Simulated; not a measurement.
# CCSD(T)/6-31G(d) (spherical functions) run of C5H10O2 (tetrahydrofurfuryl alcohol)

Aim: the energy change on altering one bond length of C5H10O2 (tetrahydrofurfuryl alcohol) at CCSD(T)/6-31G* (spherical functions), from 2 runs. 

The calculation is run with an electronic-structure code.

26 further runs of the same task are left out: 26 set aside as unsound or not needed. Runs told in other sessions of the task aren't counted.

**1. The structure to begin with**

C5H10O2: 17 atoms, total charge 0, spin state singlet. As SMILES, `OCC1CCCO1`. The shape is that of a PBE0-D4/def2-TZVP optimisation. This is one conformer, not always the lowest.

Some bond lengths: O1–C2 1.404 Å, C2–C3 1.513 Å, C3–C4 1.530 Å, C4–C5 1.526 Å, C5–C6 1.516 Å, C3–O7 1.432 Å, C6–O7 1.416 Å, O1–H8 0.964 Å, C2–H9 1.102 Å, C2–H10 1.094 Å, C3–H11 1.096 Å, C4–H12 1.090 Å, C4–H13 1.095 Å, C5–H14 1.093 Å, C5–H15 1.091 Å, C6–H16 1.100 Å. Some angles: O1–C2–C3 111.8°, C2–C3–C4 113.7°, C2–C3–O7 108.7°, C4–C3–O7 106.7°, C3–C4–C5 103.4°, C4–C5–C6 101.4°, C5–C6–O7 104.8°, C3–O7–C6 109.2°, O1–C2–H9 111.2°, O1–C2–H10 107.3°.

**2. The energy at CCSD(T)/6-31G(d) (spherical functions)**

in.yaml

```yaml
crystal:
  periodic: [false, false, false]
  atoms:
    - {symbol: O, position_ang: [0.704900, -2.363000, -1.453010]}
    - {symbol: C, position_ang: [0.453880, -0.982620, -1.511010]}
    - {symbol: C, position_ang: [0.717000, -0.308280, -0.182680]}
    - {symbol: C, position_ang: [0.365580, 1.180760, -0.169650]}
    - {symbol: C, position_ang: [-0.410440, 1.348580, 1.133320]}
    - {symbol: C, position_ang: [-1.072710, -0.009070, 1.264510]}
    - {symbol: O, position_ang: [-0.096710, -0.932210, 0.817090]}
    - {symbol: H, position_ang: [0.250880, -2.685590, -0.666750]}
    - {symbol: H, position_ang: [-0.586240, -0.778760, -1.811590]}
    - {symbol: H, position_ang: [1.110450, -0.564170, -2.279630]}
    - {symbol: H, position_ang: [1.758900, -0.487150, 0.105240]}
    - {symbol: H, position_ang: [1.250700, 1.814510, -0.227030]}
    - {symbol: H, position_ang: [-0.273100, 1.423140, -1.025300]}
    - {symbol: H, position_ang: [0.272610, 1.511320, 1.970850]}
    - {symbol: H, position_ang: [-1.124340, 2.173280, 1.106940]}
    - {symbol: H, position_ang: [-1.977110, -0.064640, 0.641220]}
    - {symbol: H, position_ang: [-1.344280, -0.276100, 2.287480]}
basis:
  gaussian: {orbitals: 6-31G_st_-spherical.json}
total_charge: 0
scf: {omitted_lower_state_checks: [cluster_reference, increment]}
accuracy: high
correlation: {method: ccsd_t, frozen_orbitals: {C: 1, H: 0, O: 1}}
```

The basis set 6-31G* is read from a file made from the Basis Set Exchange's data (not shown).

Launch:

```
$ dft run in.yaml --threads 1 --pin off --max-ram 3480MiB --events-out events.jsonl --progress --plain --runs-dir runs
```

Standard output:

```text
Warning: RAYON_NUM_THREADS=1 ignored (pool sized by the plan → 1); use --threads N
Functional definition: HF
  name "HF"
  exchange = exact_x
  correlation = 0
these checks for a lower state are left out or cut short: cluster_reference, increment
3037 factors; integrals over basis functions are off by at most 5.6e-9 eV
mean field evaluation 1: about -9380.3836 eV, gradient 3.9e1 eV
mean field evaluation 2: about -9380.3858 eV, gradient 3.9e1 eV
mean field evaluation 4: about -9384.1430 eV, gradient 5.0e0 eV
mean field evaluation 8: about -9384.2052 eV, gradient 1.7e-4 eV
mean field -9384.20520297 eV, -344.8631803663 hartree, gradient 2.0e-8 eV, S^2 0.000000; 0 other end points of the search recorded, 0 dependent functions left out
7 core orbitals not correlated: weight in the atoms' cores, before any rotation towards them, 1.000 or more for the frozen orbitals, at most 0.000 for the correlated occupied ones
reference -9384.20520297 eV, -344.8631803663 hartree; 21, 21 occupied and 90, 90 virtual orbitals, 3037 factors
second order -27.03933023 eV of doubles, -0.00000000 eV of singles
cycle   1  -27.83859896 eV  change   -8.0e-1 eV  update   1.1e-1
cycle   2  -28.53854648 eV  change   -7.0e-1 eV  update   3.1e-2
cycle   3  -28.69595142 eV  change   -1.6e-1 eV  update   1.4e-2
cycle   4  -28.69703215 eV  change   -1.1e-3 eV  update   3.0e-3
cycle   5  -28.69828151 eV  change   -1.2e-3 eV  update   1.2e-3
cycle   6  -28.69887879 eV  change   -6.0e-4 eV  update   3.7e-4
cycle   7  -28.69860194 eV  change    2.8e-4 eV  update   1.5e-4
cycle   8  -28.69851370 eV  change    8.8e-5 eV  update   4.8e-5
cycle   9  -28.69852209 eV  change   -8.4e-6 eV  update   1.8e-5
cycle  10  -28.69852069 eV  change    1.4e-6 eV  update   6.3e-6
cycle  11  -28.69851804 eV  change    2.6e-6 eV  update   2.6e-6
cycle  12  -28.69852156 eV  change   -3.5e-6 eV  update   1.1e-6
cycle  13  -28.69852212 eV  change   -5.6e-7 eV  update   3.8e-7
cycle  14  -28.69852265 eV  change   -5.3e-7 eV  update   1.5e-7
cycle  15  -28.69852281 eV  change   -1.6e-7 eV  update   6.0e-8
cycle  16  -28.69852284 eV  change   -3.0e-8 eV  update   3.5e-8
cycle  17  -28.69852299 eV  change   -1.5e-7 eV  update   1.3e-7
cycle  18  -28.69852300 eV  change   -8.9e-9 eV  update   2.4e-8
cycle  19  -28.69852301 eV  change   -1.0e-8 eV  update   5.6e-9
cycle  20  -28.69852301 eV  change  -7.5e-10 eV  update   2.0e-9
perturbative correction -0.80798351 eV, -0.0296928464 hartree
Total energy: -9413.71170949 eV, -345.9475244807 hartree
Checks for a lower state left out: cluster_reference, increment
```

It took 3.6 min on 1 thread of Arm Neoverse V1, shared host; peak memory 1.4 GiB.

**3. The distorted shape**

job.yaml

```yaml
crystal:
  periodic: [false, false, false]
  atoms:
    - {symbol: O, position_ang: [-0.128649, -2.219899, -1.683354]}
    - {symbol: C, position_ang: [-0.379669, -0.839519, -1.741354]}
    - {symbol: C, position_ang: [-0.116549, -0.165179, -0.413024]}
    - {symbol: C, position_ang: [-0.467969, 1.323861, -0.399994]}
    - {symbol: C, position_ang: [-1.243989, 1.491681, 0.902976]}
    - {symbol: C, position_ang: [-1.906259, 0.134031, 1.034166]}
    - {symbol: O, position_ang: [-0.930259, -0.789109, 0.586746]}
    - {symbol: H, position_ang: [-0.582669, -2.542489, -0.897094]}
    - {symbol: H, position_ang: [-1.419789, -0.635659, -2.041934]}
    - {symbol: H, position_ang: [0.276901, -0.421069, -2.509974]}
    - {symbol: H, position_ang: [1.758900, -0.487150, 0.105240]}
    - {symbol: H, position_ang: [0.417151, 1.957611, -0.457374]}
    - {symbol: H, position_ang: [-1.106649, 1.566241, -1.255644]}
    - {symbol: H, position_ang: [-0.560939, 1.654421, 1.740506]}
    - {symbol: H, position_ang: [-1.957889, 2.316381, 0.876596]}
    - {symbol: H, position_ang: [-2.810659, 0.078461, 0.410876]}
    - {symbol: H, position_ang: [-2.177829, -0.132999, 2.057136]}
basis:
  gaussian: {orbitals: 6-31G_st_-spherical.json}
total_charge: 0
correlation: {method: ccsd_t, frozen_orbitals: {C: 1, H: 0, O: 1}}
accuracy: high
scf: {omitted_lower_state_checks: [cluster_reference, increment]}
```

The basis set 6-31G* is read from a file made from the Basis Set Exchange's data (not shown).

Launch:

```
$ dft run job.yaml --threads 1 --pin off --max-ram 3480MiB --events-out events.jsonl --progress --plain --runs-dir runs
```

Standard output:

```text
Warning: RAYON_NUM_THREADS=1 ignored (pool sized by the plan → 1); use --threads N
Functional definition: HF
  name "HF"
  exchange = exact_x
  correlation = 0
these checks for a lower state are left out or cut short: cluster_reference, increment
3049 factors; integrals over basis functions are off by at most 4.5e-9 eV
mean field evaluation 1: about -9376.3787 eV, gradient 4.0e1 eV
mean field evaluation 2: about -9376.3814 eV, gradient 4.0e1 eV
mean field evaluation 4: about -9380.3096 eV, gradient 5.4e0 eV
mean field evaluation 8: about -9380.3906 eV, gradient 9.8e-2 eV
mean field -9380.39070324 eV, -344.7230000869 hartree, gradient 1.2e-8 eV, S^2 0.000000; 0 other end points of the search recorded, 0 dependent functions left out; unrestricted orbitals would lower it
7 core orbitals not correlated: weight in the atoms' cores, before any rotation towards them, 1.000 or more for the frozen orbitals, at most 0.000 for the correlated occupied ones
reference -9380.39070324 eV, -344.7230000869 hartree; 21, 21 occupied and 90, 90 virtual orbitals, 3049 factors
second order -27.56223913 eV of doubles, -0.00000000 eV of singles
cycle   1  -28.31520555 eV  change   -7.5e-1 eV  update   1.4e-1
cycle   2  -29.18661775 eV  change   -8.7e-1 eV  update   5.0e-2
cycle   3  -29.46063436 eV  change   -2.7e-1 eV  update   2.7e-2
cycle   4  -29.44779424 eV  change    1.3e-2 eV  update   7.7e-3
cycle   5  -29.44064844 eV  change    7.1e-3 eV  update   2.8e-3
cycle   6  -29.44143504 eV  change   -7.9e-4 eV  update   1.1e-3
cycle   7  -29.44038723 eV  change    1.0e-3 eV  update   3.3e-4
cycle   8  -29.44027256 eV  change    1.1e-4 eV  update   1.5e-4
cycle   9  -29.44040017 eV  change   -1.3e-4 eV  update   6.8e-5
cycle  10  -29.44042351 eV  change   -2.3e-5 eV  update   2.8e-5
cycle  11  -29.44042203 eV  change    1.5e-6 eV  update   1.3e-5
cycle  12  -29.44043346 eV  change   -1.1e-5 eV  update   4.0e-6
cycle  13  -29.44043257 eV  change    8.8e-7 eV  update   1.6e-6
cycle  14  -29.44043387 eV  change   -1.3e-6 eV  update   6.2e-7
cycle  15  -29.44043453 eV  change   -6.5e-7 eV  update   2.6e-7
cycle  16  -29.44043471 eV  change   -1.8e-7 eV  update   1.3e-7
cycle  17  -29.44043472 eV  change   -1.5e-8 eV  update   6.6e-8
cycle  18  -29.44043469 eV  change    2.8e-8 eV  update   4.7e-8
cycle  19  -29.44043411 eV  change    5.9e-7 eV  update   2.3e-7
cycle  20  -29.44043393 eV  change    1.7e-7 eV  update   8.3e-8
cycle  21  -29.44043380 eV  change    1.3e-7 eV  update   3.8e-8
cycle  22  -29.44043373 eV  change    7.0e-8 eV  update   1.7e-8
cycle  23  -29.44043371 eV  change    2.2e-8 eV  update   5.1e-9
cycle  24  -29.44043371 eV  change   -2.8e-9 eV  update   2.3e-9
perturbative correction -0.96996101 eV, -0.0356454096 hartree
Total energy: -9410.80109796 eV, -345.8405614799 hartree
Checks for a lower state left out: cluster_reference, increment
```

It took 3.9 min on 1 thread of Arm Neoverse V1, shared host; peak memory 1.4 GiB.

**4. Summary of results**

Level: CCSD(T)/6-31G* (spherical functions), 7 core orbitals frozen.

```
                                                          quantity          value
                                         first shape: total energy  -345.94752 Eh
          first shape: correlation energy (7 core orbitals frozen)    -1084.3 mEh
                                       first shape: (T) correction     -29.69 mEh
                                        first shape: T1 diagnostic          0.010
                                     distorted shape: total energy  -345.84056 Eh
      distorted shape: correlation energy (7 core orbitals frozen)    -1117.6 mEh
                                   distorted shape: (T) correction     -35.65 mEh
                                    distorted shape: T1 diagnostic          0.015
energy change with the C3–H11 bond stretched from 1.096 to 1.972 Å       2.911 eV
```

**Reading.** One bond (distorted shape) is far stretched, which a spin-restricted single reference describes badly; perturbation theory on it can break down and give far too much correlation. With the C3–H11 bond stretched from 1.096 to 1.972 Å the energy rises by 2.91 eV (281 kJ/mol). The first shape isn't relaxed at this level, so the change isn't measured from a minimum. A restricted reference can't describe the breaking bond well at this length. The triples (first shape) make up 2.7 % of the correlation energy. The restricted solution (distorted shape) is unstable to spin breaking: an unrestricted one lies lower. The triples (distorted shape) make up 3.2 % of the correlation energy.
